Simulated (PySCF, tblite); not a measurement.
# C4H12Si: bond homolysis, part 4 of 4

tblite 0.8.0 and PySCF 2.14.0. Atoms count from 0.

## 25. Single point (C3H9Si radical): B3LYP-D3(BJ)/def2-SVPD

Geometry: PBE0-D3(BJ)/def2-SVP.

Job settings and geometry (Å):

```
{"job": {"kind": "sp", "xc": "B3LYP", "basis": "def2-SVPD", "d3": "d3bj", "grid": 2}, "charge": 0, "multiplicity": 2}
Si     0.001708     0.018075     0.015982
C     -0.015329     1.764091    -0.701513
C     -1.446090    -0.218381     1.204424
C      1.638749    -0.311510     0.896391
H      0.110536     2.511131     0.102098
H     -0.966794     1.975514    -1.213116
H      0.799571     1.908373    -1.427280
H     -2.410875    -0.057766     0.699505
H     -1.450482    -1.233163     1.630864
H     -1.377066     0.500165     2.040303
H      1.679033    -1.334309     1.301168
H      2.491611    -0.183284     0.212337
H      1.771035     0.391630     1.737707
```

Standard output:

```text
coarse grid: 10464 points
cycle   1  E = -408.9388655753  dE = -4.550e-02  |g| = 3.770e-01  |ddm| = 3.001e+00
cycle   2  E = -408.9021735553  dE =  3.669e-02  |g| = 4.538e-01  |ddm| = 8.933e-01
cycle   3  E = -409.0164834067  dE = -1.143e-01  |g| = 1.615e-02  |ddm| = 4.603e-01
cycle   4  E = -409.0166454098  dE = -1.620e-04  |g| = 8.472e-03  |ddm| = 5.760e-02
cycle   5  E = -409.0166972432  dE = -5.183e-05  |g| = 7.190e-04  |ddm| = 2.195e-02
cycle   6  E = -409.0166979454  dE = -7.022e-07  |g| = 3.043e-04  |ddm| = 5.129e-03
final grid: 93904 points
cycle   7  E = -409.0766721434  dE = -2.166e-05  |g| = 3.366e-03  |ddm| = 4.287e-02
cycle   8  E = -409.0766688561  dE =  3.287e-06  |g| = 4.203e-03  |ddm| = 8.053e-03
cycle   9  E = -409.0766782485  dE = -9.392e-06  |g| = 5.465e-05  |ddm| = 4.167e-03
cycle  10  E = -409.0766782501  dE = -1.523e-09  |g| = 3.519e-05  |ddm| = 2.195e-04
converged SCF energy = -409.0766782501
```

It took 8.1 s on 1 thread of Arm Neoverse V1, shared host.

## 26. Bond homolysis: B3LYP-D3(BJ)/def2-SVPD

This step combines the energies above: geometries from PBE0-D3(BJ)/def2-SVP, zero-point and thermal terms from GFN2-xTB.

Job settings and geometry (Å):

```
{"job": {"kind": "bd", "cap": 8, "geom": {"xc": "PBE0", "basis": "def2-SVP", "d3": "d3bj", "grid": 1}, "level": {"xc": "B3LYP", "basis": "def2-SVPD", "d3": "d3bj"}}, "charge": 0, "multiplicity": 1}
C     -0.182281    -1.232114    -1.414427
Si    -0.000580     0.000611    -0.001057
C     -0.044519     1.753662    -0.689529
C     -1.416610    -0.231200     1.220238
C      1.640265    -0.286115     0.879019
H     -1.140569    -1.093448    -1.939743
H     -0.149568    -2.268646    -1.043037
H      0.626343    -1.113539    -2.152936
H      0.092372     2.497821     0.111085
H     -1.008059     1.962243    -1.181020
H      0.752855     1.909184    -1.433420
H     -2.392659    -0.081422     0.732092
H     -1.407531    -1.244944     1.651103
H     -1.342279     0.487903     2.051455
H      1.698802    -1.306208     1.290511
H      2.487402    -0.153534     0.187386
H      1.773363     0.421541     1.712625
```

Output (the driver's rows laid out field by field):

```text
homolysis bond by bond, B3LYP-D3(BJ)/def2-SVPD // PBE0-D3(BJ)/def2-SVP

row 1
  atoms                   0 5
  elements                C H
  length                  1.1016
  fragments               formula C4H11Si, charge 0, multiplicity 2, smiles [CH2][Si](C)(C)C, kept yes, pieces 1, point_group C1, largest_spin C 1.011; formula H, charge 0, multiplicity 2, smiles [H], kept yes, pieces 1
  electronic              445.48
  zero_kelvin             408.03
  enthalpy                414.91
  free_energy             377.75

row 2
  atoms                   0 1
  elements                C Si
  length                  1.8842
  fragments               formula CH3, charge 0, multiplicity 2, smiles [CH3], kept yes, pieces 1, point_group D3h, largest_spin C 1.086; formula C3H9Si, charge 0, multiplicity 2, smiles C[Si](C)C, kept yes, pieces 1, point_group C3v, largest_spin Si 0.871
  electronic              387.28
  zero_kelvin             365.63
  enthalpy                370.4
  free_energy             325.99
```

It took 34 s on 1 thread of Arm Neoverse V1, shared host.

Dissociation energies (kJ/mol, gas phase, 298 K for the thermal columns):

```csv
bond,fragments,electronic,enthalpy,free energy
C0–H5,[CH2][Si](C)(C)C + [H],445.5,414.9,377.8
C0–Si1,[CH3] + C[Si](C)C,387.3,370.4,326.0
```

## 27. Single point (C₄H₁₂Si): CAM-B3LYP-D3(BJ)/def2-SVP

Geometry: PBE0-D3(BJ)/def2-SVP.

The job, as its differences from that of step 26:

```diff
@@ -1,2 +1,2 @@
-{"job": {"kind": "bd", "cap": 8, "geom": {"xc": "PBE0", "basis": "def2-SVP", "d3": "d3bj", "grid": 1}, "level": {"xc": "B3LYP", "basis": "def2-SVPD", "d3": "d3bj"}}, "charge": 0, "multiplicity": 1}
+{"job": {"kind": "sp", "xc": "CAM-B3LYP", "basis": "def2-SVP", "d3": "d3bj", "grid": 2}, "charge": 0, "multiplicity": 1}
 C     -0.182281    -1.232114    -1.414427
```

Standard output:

```text
coarse grid: 13408 points
cycle   1  E = -448.7680030247  dE =  6.341e-02  |g| = 4.245e-01  |ddm| = 3.705e+00
cycle   2  E = -448.7855421046  dE = -1.754e-02  |g| = 3.461e-01  |ddm| = 7.349e-01
cycle   3  E = -448.8168103450  dE = -3.127e-02  |g| = 1.537e-02  |ddm| = 3.232e-01
cycle   4  E = -448.8169035522  dE = -9.321e-05  |g| = 3.653e-03  |ddm| = 3.674e-02
cycle   5  E = -448.8169073858  dE = -3.834e-06  |g| = 7.156e-04  |ddm| = 6.346e-03
final grid: 121224 points
cycle   6  E = -448.8866002367  dE = -2.327e-05  |g| = 3.269e-03  |ddm| = 1.637e-02
cycle   7  E = -448.8866010743  dE = -8.376e-07  |g| = 2.839e-03  |ddm| = 6.087e-03
cycle   8  E = -448.8866031689  dE = -2.095e-06  |g| = 6.858e-05  |ddm| = 2.632e-03
cycle   9  E = -448.8866031708  dE = -1.915e-09  |g| = 2.992e-05  |ddm| = 1.927e-04
converged SCF energy = -448.8866031708
```

Wall time 5.7 s (1 thread of Arm Neoverse V1, shared host).

## 28. Single point (C₄H₁₁Si radical): CAM-B3LYP-D3(BJ)/def2-SVP

Geometry: PBE0-D3(BJ)/def2-SVP.

Job settings and geometry (Å):

```
{"job": {"kind": "sp", "xc": "CAM-B3LYP", "basis": "def2-SVP", "d3": "d3bj", "grid": 2}, "charge": 0, "multiplicity": 2}
C     -0.032088    -1.251512    -1.354443
Si     0.055751    -0.007041     0.025340
C      0.039555     1.730691    -0.700033
C     -1.415852    -0.250923     1.175598
C      1.650130    -0.250764     1.006227
H     -0.447317    -2.257820    -1.222566
H      0.365420    -1.061083    -2.358446
H      0.144501     2.488568     0.092653
H     -0.901501     1.929003    -1.236504
H      0.869540     1.870737    -1.410734
H     -2.368515    -0.102842     0.643626
H     -1.419713    -1.267464     1.600144
H     -1.379947     0.462949     2.014040
H      1.703122    -1.263539     1.435181
H      2.533822    -0.109273     0.364492
H      1.711693     0.473866     1.834499
```

Standard output:

```text
coarse grid: 12792 points
cycle   1  E = -448.1048236442  dE =  4.186e-02  |g| = 2.710e-01  |ddm| = 2.594e+00
cycle   2  E = -448.1237785130  dE = -1.895e-02  |g| = 2.116e-01  |ddm| = 4.713e-01
cycle   3  E = -448.1474387340  dE = -2.366e-02  |g| = 1.922e-02  |ddm| = 2.045e-01
cycle   4  E = -448.1477810527  dE = -3.423e-04  |g| = 9.037e-03  |ddm| = 4.417e-02
cycle   5  E = -448.1478408441  dE = -5.979e-05  |g| = 2.309e-03  |ddm| = 1.117e-02
cycle   6  E = -448.1478506611  dE = -9.817e-06  |g| = 6.854e-04  |ddm| = 7.583e-03
final grid: 115856 points
cycle   7  E = -448.2178376925  dE = -2.297e-05  |g| = 2.213e-03  |ddm| = 1.138e-02
cycle   8  E = -448.2178386303  dE = -9.378e-07  |g| = 1.882e-03  |ddm| = 4.142e-03
cycle   9  E = -448.2178404763  dE = -1.846e-06  |g| = 1.096e-04  |ddm| = 1.762e-03
cycle  10  E = -448.2178404895  dE = -1.319e-08  |g| = 7.313e-05  |ddm| = 2.637e-04
cycle  11  E = -448.2178404937  dE = -4.258e-09  |g| = 2.057e-05  |ddm| = 1.093e-04
converged SCF energy = -448.2178404937
```

It took 10 s on 1 thread of Arm Neoverse V1, shared host.

## 29. Single point (H radical): CAM-B3LYP-D3(BJ)/def2-SVP

Geometry: atom.

Job settings and geometry (Å):

```
{"job": {"kind": "sp", "xc": "CAM-B3LYP", "basis": "def2-SVP", "d3": "d3bj", "grid": 2}, "charge": 0, "multiplicity": 2}
H      0.000000     0.000000     0.000000
```

Standard output:

```text
coarse grid: 624 points
cycle   1  E = -0.4945807059  dE = -9.874e-02  |g| = 4.919e-02  |ddm| = 4.693e-01
cycle   2  E = -0.4978578203  dE = -3.277e-03  |g| = 8.189e-03  |ddm| = 1.106e-01
cycle   3  E = -0.4979504849  dE = -9.266e-05  |g| = 4.042e-05  |ddm| = 2.210e-02
cycle   4  E = -0.4979504868  dE = -1.895e-09  |g| = 1.618e-05  |ddm| = 6.515e-05
final grid: 5376 points
cycle   5  E = -0.4979515263  dE = -5.102e-11  |g| = 9.975e-07  |ddm| = 1.387e-05
converged SCF energy = -0.4979515263
```

It took 0.05 s on 1 thread of Arm Neoverse V1, shared host.

## 30. Single point (CH₃ radical): CAM-B3LYP-D3(BJ)/def2-SVP

Geometry: PBE0-D3(BJ)/def2-SVP.

Job settings and geometry (Å):

```
{"job": {"kind": "sp", "xc": "CAM-B3LYP", "basis": "def2-SVP", "d3": "d3bj", "grid": 2}, "charge": 0, "multiplicity": 2}
C     -0.206230    -1.424680    -1.649284
H     -1.185517    -1.007875    -1.886511
H     -0.121492    -2.246717    -0.937893
H      0.688286    -1.019035    -2.122829
```

Standard output:

```text
coarse grid: 2952 points
cycle   1  E = -39.7663679905  dE = -2.138e-01  |g| = 7.373e-02  |ddm| = 1.175e+00
cycle   2  E = -39.7693192966  dE = -2.951e-03  |g| = 3.512e-02  |ddm| = 9.856e-02
cycle   3  E = -39.7700064260  dE = -6.871e-04  |g| = 1.174e-02  |ddm| = 3.972e-02
cycle   4  E = -39.7701154117  dE = -1.090e-04  |g| = 2.351e-03  |ddm| = 1.430e-02
cycle   5  E = -39.7701256283  dE = -1.022e-05  |g| = 3.134e-04  |ddm| = 6.415e-03
cycle   6  E = -39.7701258141  dE = -1.858e-07  |g| = 4.046e-05  |ddm| = 8.865e-04
final grid: 27328 points
cycle   7  E = -39.7786937560  dE = -5.176e-06  |g| = 9.034e-04  |ddm| = 3.811e-03
cycle   8  E = -39.7786940063  dE = -2.502e-07  |g| = 6.501e-04  |ddm| = 1.397e-03
cycle   9  E = -39.7786942361  dE = -2.298e-07  |g| = 3.167e-05  |ddm| = 5.655e-04
cycle  10  E = -39.7786942375  dE = -1.395e-09  |g| = 8.679e-06  |ddm| = 5.902e-05
converged SCF energy = -39.7786942375
```

Run time: 0.42 s. Hardware: 1 thread of Arm Neoverse V1, shared host.

## 31. Single point (C3H9Si radical): CAM-B3LYP-D3(BJ)/def2-SVP

Geometry: PBE0-D3(BJ)/def2-SVP.

Job settings and geometry (Å):

```
{"job": {"kind": "sp", "xc": "CAM-B3LYP", "basis": "def2-SVP", "d3": "d3bj", "grid": 2}, "charge": 0, "multiplicity": 2}
Si     0.001708     0.018075     0.015982
C     -0.015329     1.764091    -0.701513
C     -1.446090    -0.218381     1.204424
C      1.638749    -0.311510     0.896391
H      0.110536     2.511131     0.102098
H     -0.966794     1.975514    -1.213116
H      0.799571     1.908373    -1.427280
H     -2.410875    -0.057766     0.699505
H     -1.450482    -1.233163     1.630864
H     -1.377066     0.500165     2.040303
H      1.679033    -1.334309     1.301168
H      2.491611    -0.183284     0.212337
H      1.771035     0.391630     1.737707
```

Standard output:

```text
coarse grid: 10464 points
cycle   1  E = -408.8576251519  dE =  1.378e-02  |g| = 2.530e-01  |ddm| = 2.381e+00
cycle   2  E = -408.8729478462  dE = -1.532e-02  |g| = 2.054e-01  |ddm| = 4.447e-01
cycle   3  E = -408.8953424381  dE = -2.239e-02  |g| = 1.610e-02  |ddm| = 1.927e-01
cycle   4  E = -408.8956527011  dE = -3.103e-04  |g| = 3.198e-03  |ddm| = 4.473e-02
cycle   5  E = -408.8956674315  dE = -1.473e-05  |g| = 1.197e-03  |ddm| = 8.872e-03
cycle   6  E = -408.8956695772  dE = -2.146e-06  |g| = 2.659e-04  |ddm| = 3.857e-03
final grid: 93904 points
cycle   7  E = -408.9571254524  dE = -1.675e-05  |g| = 2.030e-03  |ddm| = 8.394e-03
cycle   8  E = -408.9571259988  dE = -5.464e-07  |g| = 1.806e-03  |ddm| = 3.588e-03
cycle   9  E = -408.9571276774  dE = -1.679e-06  |g| = 4.954e-05  |ddm| = 1.589e-03
cycle  10  E = -408.9571276804  dE = -2.964e-09  |g| = 1.956e-05  |ddm| = 1.469e-04
converged SCF energy = -408.9571276804
```

Wall time 5.1 s (1 thread of Arm Neoverse V1, shared host).

## 32. Bond homolysis: CAM-B3LYP-D3(BJ)/def2-SVP

This step combines the energies above: geometries from PBE0-D3(BJ)/def2-SVP, zero-point and thermal terms from GFN2-xTB.

Job settings and geometry (Å):

```
{"job": {"kind": "bd", "cap": 8, "geom": {"xc": "PBE0", "basis": "def2-SVP", "d3": "d3bj", "grid": 1}, "level": {"xc": "CAM-B3LYP", "basis": "def2-SVP", "d3": "d3bj"}}, "charge": 0, "multiplicity": 1}
C     -0.182281    -1.232114    -1.414427
Si    -0.000580     0.000611    -0.001057
C     -0.044519     1.753662    -0.689529
C     -1.416610    -0.231200     1.220238
C      1.640265    -0.286115     0.879019
H     -1.140569    -1.093448    -1.939743
H     -0.149568    -2.268646    -1.043037
H      0.626343    -1.113539    -2.152936
H      0.092372     2.497821     0.111085
H     -1.008059     1.962243    -1.181020
H      0.752855     1.909184    -1.433420
H     -2.392659    -0.081422     0.732092
H     -1.407531    -1.244944     1.651103
H     -1.342279     0.487903     2.051455
H      1.698802    -1.306208     1.290511
H      2.487402    -0.153534     0.187386
H      1.773363     0.421541     1.712625
```

Output (the driver's rows laid out field by field):

```text
homolysis bond by bond, CAM-B3LYP-D3(BJ)/def2-SVP // PBE0-D3(BJ)/def2-SVP

row 1
  atoms                   0 5
  elements                C H
  length                  1.1016
  fragments               formula C4H11Si, charge 0, multiplicity 2, smiles [CH2][Si](C)(C)C, kept yes, pieces 1, point_group C1, largest_spin C 1.022; formula H, charge 0, multiplicity 2, smiles [H], kept yes, pieces 1
  electronic              448.46
  zero_kelvin             411.02
  enthalpy                417.9
  free_energy             380.74

row 2
  atoms                   0 1
  elements                C Si
  length                  1.8842
  fragments               formula CH3, charge 0, multiplicity 2, smiles [CH3], kept yes, pieces 1, point_group D3h, largest_spin C 1.091; formula C3H9Si, charge 0, multiplicity 2, smiles C[Si](C)C, kept yes, pieces 1, point_group C3v, largest_spin Si 0.874
  electronic              395.88
  zero_kelvin             374.23
  enthalpy                379.0
  free_energy             334.58
```

Run time: 22 s. Hardware: 1 thread of Arm Neoverse V1, shared host.

Dissociation energies (kJ/mol, gas phase, 298 K for the thermal columns):

```csv
bond,fragments,electronic,enthalpy,free energy
C0–H5,[CH2][Si](C)(C)C + [H],448.5,417.9,380.7
C0–Si1,[CH3] + C[Si](C)C,395.9,379.0,334.6
```

## 33. Summary of results

This closing draws on all 4 parts.

| quantity | value |
| --- | --- |
| strongest single infrared mode (GFN2-xTB) | 877 cm⁻¹, 278 km/mol |
| zero-point energy (GFN2-xTB) | 92.4 kcal/mol |
| rotational constants (main isotopes) | 3.08, 3.08, 3.08 GHz |
| bond enthalpy (ΔH), C0–H5 (M06-2X/def2-TZVP) | 418.2 kJ/mol |
| bond enthalpy (ΔH), C0–Si1 (M06-2X/def2-TZVP) | 378.9 kJ/mol |
| bond enthalpy (ΔH), C0–H5 (r2SCAN-D3(BJ)/cc-pVDZ) | 401.7 kJ/mol |
| bond enthalpy (ΔH), C0–Si1 (r2SCAN-D3(BJ)/cc-pVDZ) | 350.7 kJ/mol |
| bond enthalpy (ΔH), C0–H5 (B3LYP-D3(BJ)/def2-SVPD) | 414.9 kJ/mol |
| bond enthalpy (ΔH), C0–Si1 (B3LYP-D3(BJ)/def2-SVPD) | 370.4 kJ/mol |
| bond enthalpy (ΔH), C0–H5 (CAM-B3LYP-D3(BJ)/def2-SVP) | 417.9 kJ/mol |
| bond enthalpy (ΔH), C0–Si1 (CAM-B3LYP-D3(BJ)/def2-SVP) | 379.0 kJ/mol |

**Reading.** All 45 modes are real, so the xTB geometry is a minimum. Unscaled tight-binding wavenumbers are off by several per cent, some by more. Its intensities can rank the bands wrongly. The optimisation took 3 steps and gained 0.077 eV; among the close pairs (by a distance rule), C0–Si1 changed most, from 1.910 to 1.884 Å (PBE0/def2-SVP). No frequency check was run at this level, so the end point may be a saddle. At M06-2X/def2-TZVP the bond enthalpy (ΔH) runs from 378.9 kJ/mol (C0–Si1) to 418.2 kJ/mol (C0–H5). At r2SCAN-D3(BJ)/cc-pVDZ the bond enthalpy (ΔH) runs from 350.7 kJ/mol (C0–Si1) to 401.7 kJ/mol (C0–H5). At B3LYP-D3(BJ)/def2-SVPD the bond enthalpy (ΔH) runs from 370.4 kJ/mol (C0–Si1) to 414.9 kJ/mol (C0–H5). At CAM-B3LYP-D3(BJ)/def2-SVP the bond enthalpy (ΔH) runs from 379.0 kJ/mol (C0–Si1) to 417.9 kJ/mol (C0–H5).
